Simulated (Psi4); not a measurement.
**MP2/def2-TZVP (density fitting, core potential, density fitting for correlation, sweep point 3) run of NaI (Sodium Iodide)**

What is the vertical ionisation energy of NaI (Sodium Iodide) at MP2/def2-TZVP (density fitting, core potential, density fitting for correlation, sweep point 3)? 

Program for the calculation: Psi4 1.11.

## Step 1: The structure to begin with

NaI has 2 atoms, charge 0, and is taken as a singlet. SMILES: `[Na][I]`. Geometry: a GFN2-xTB relaxation, a rough one for these elements and not checked as a minimum.

Bond lengths: Na1–I2 2.803 Å.

## Step 2: A single-point energy at MP2/def2-TZVP (density fitting, core potential, density fitting for correlation, sweep point 3)

job.dat reads:

```
memory 1600 mb

molecule molecule1 {
  0 1
  Na     0.00000000     0.00000000     0.00000000
  I      0.00000000     0.00000000     5.29712909
  units bohr
  symmetry c1
}

set {
  basis           def2-TZVP
  puream          true
  scf_type        df
  num_frozen_docc 5
}

e_tot, wfn = energy('mp2', return_wfn=True)
```

Run with:

```bash
$ psi4 -n 1 job.dat job.out
```

job.out:

```text
[...]
    !!!  WARNING: ECP capability is in beta. Please check occupations closely.  !!!
[...]
  Running in c1 symmetry.
[...]
  Nuclear repulsion =   51.914913782099276
[...]
  Multiplicity = 1
[...]
  Nalpha       = 18
  Nbeta        = 18
[...]
    Number of basis functions: 82
[...]
   @DF-RHF iter   1:  -458.42424709963018   -3.07344e+00   7.80959e-03 DIIS/ADIIS
[...]
   @DF-RHF iter  11:  -458.59913872301468   -9.66338e-13   1.64032e-09 DIIS
[...]
    Orbital Energies [Eh]
    ---------------------
    Doubly Occupied:
       1A    -40.523728     2A     -7.640448     3A     -5.489565
       4A     -5.488173     5A     -5.488173     6A     -2.844020
       7A     -2.183811     8A     -2.183090     9A     -2.183090
      10A     -2.181538    11A     -2.181538    12A     -1.566692
      13A     -1.566692    14A     -1.566365    15A     -0.788248
      16A     -0.319559    17A     -0.300059    18A     -0.300059
[...]
  @DF-RHF Final Energy:  -458.59913872301468
   => Energetics <=
    Nuclear Repulsion Energy =             51.9149137820992763
    One-Electron Energy =                -851.4384090440742057
    Two-Electron Energy =                 340.9243565389602963
    Total Energy =                       -458.5991387230146756
[...]
 Multipole Moments:
 ------------------------------------------------------------------------------------
     Multipole            Electronic (a.u.)      Nuclear  (a.u.)        Total (a.u.)
 ------------------------------------------------------------------------------------
 L = 1.  Multiply by 2.5417464519 to convert [e a0] to [Debye]
 Dipole X            :          0.0000000            0.0000000            0.0000000
 Dipole Y            :         -0.0000000            0.0000000           -0.0000000
 Dipole Z            :         25.1086755          -29.0206524           -3.9119769
 Magnitude           :                                                    3.9119769
[...]
```

It took 2 s on 1 thread of Intel Xeon Platinum 8488C (Sapphire Rapids), shared host; peak memory 0.22 GiB.

## Step 3: The doublet cation at the same level

ina.dat reads:

```
memory 1600 mb

molecule {
  1 2
  Na     0.00000000     0.00000000     0.00000000
  I      0.00000000     0.00000000     5.29712909
  units au
  symmetry c1
}

set {
  basis def2-TZVP
  reference uhf
  puream true
  scf_type df
  num_frozen_docc 5
  maxiter 150
}

energy("mp2")
```

Run with:

```bash
$ psi4 -n 1 ina.dat ina.out
```

ina.out:

```text
[...]
    !!!  WARNING: ECP capability is in beta. Please check occupations closely.  !!!
[...]
  Running in c1 symmetry.
[...]
  Nuclear repulsion =   51.914913782099276
[...]
  Multiplicity = 2
[...]
  Nalpha       = 18
  Nbeta        = 17
[...]
    Number of basis functions: 82
[...]
   @DF-UHF iter   1:  -458.27025114485127   -2.91945e+00   5.74978e-03 DIIS/ADIIS
[...]
   @DF-UHF iter  11:  -458.33853468754813   -7.78755e-12   6.42785e-09 DIIS
[...]
   @S^2 Observed:                7.597804953E-01
[...]
    Orbital Energies [Eh]
    ---------------------
    Alpha Occupied:
       1A    -40.712875     2A     -7.948145     3A     -5.810393
       4A     -5.789207     5A     -5.787926     6A     -3.032325
       7A     -2.500716     8A     -2.495594     9A     -2.494088
      10A     -2.477632    11A     -2.477518    12A     -1.755968
      13A     -1.755225    14A     -1.754937    15A     -1.109963
      16A     -0.639803    17A     -0.599114    18A     -0.579974
    Alpha Virtual:
      19A     -0.149283    20A     -0.094707    21A     -0.090509
      22A     -0.071985    23A     -0.038234    24A      0.040192
      25A      0.049304    26A      0.073301    27A      0.077422
[...]
  @DF-UHF Final Energy:  -458.33853468754813
   => Energetics <=
    Nuclear Repulsion Energy =             51.9149137820992763
    One-Electron Energy =                -841.8906316853984890
    Two-Electron Energy =                 331.6371832157511221
    Total Energy =                       -458.3385346875481332
  UHF NO Occupations:
  HONO-2 :   16  A 1.9994434
  HONO-1 :   17  A 1.9962524
[...]
 Multipole Moments:
 ------------------------------------------------------------------------------------
     Multipole            Electronic (a.u.)      Nuclear  (a.u.)        Total (a.u.)
 ------------------------------------------------------------------------------------
 L = 1.  Multiply by 2.5417464519 to convert [e a0] to [Debye]
 Dipole X            :          0.0000000            0.0000000            0.0000000
 Dipole Y            :          0.0000000            0.0000000            0.0000000
 Dipole Z            :         25.4365712          -29.0206524           -3.5840812
 Magnitude           :                                                    3.5840812
[...]
```

Wall time 2.1 s (1 thread of Intel Xeon Platinum 8488C (Sapphire Rapids), shared host); peak memory 0.21 GiB.

## Step 4: Results

Level: MP2/def2-TZVP (density fitting, core potential, density fitting for correlation, sweep point 3), 5 core orbitals frozen.

| quantity | value |
| --- | --- |
| singlet NaI: total energy | -459.26339 Eh |
| singlet NaI: HOMO energy (Hartree–Fock orbitals) | -8.17 eV |
| singlet NaI: LUMO energy (Hartree–Fock orbitals) | -0.58 eV |
| singlet NaI: HOMO–LUMO gap (Hartree–Fock orbitals) | 7.58 eV |
| singlet NaI: correlation energy (5 core orbitals frozen) | -664.2 mEh |
| doublet cation: total energy | -458.96737 Eh |
| doublet cation: HOMO energy (Hartree–Fock orbitals) (highest over α and β) | -15.29 eV |
| doublet cation: LUMO energy (Hartree–Fock orbitals) (lowest over α and β) | -6.21 eV |
| doublet cation: correlation energy (5 core orbitals frozen) | -628.8 mEh |
| doublet cation: ⟨S²⟩ of the reference determinant | 0.760 |
| vertical ionisation energy (to the doublet cation) | 8.055 eV |

**Reading.** Removing an electron at fixed nuclei costs 8.06 eV (186 kcal/mol).
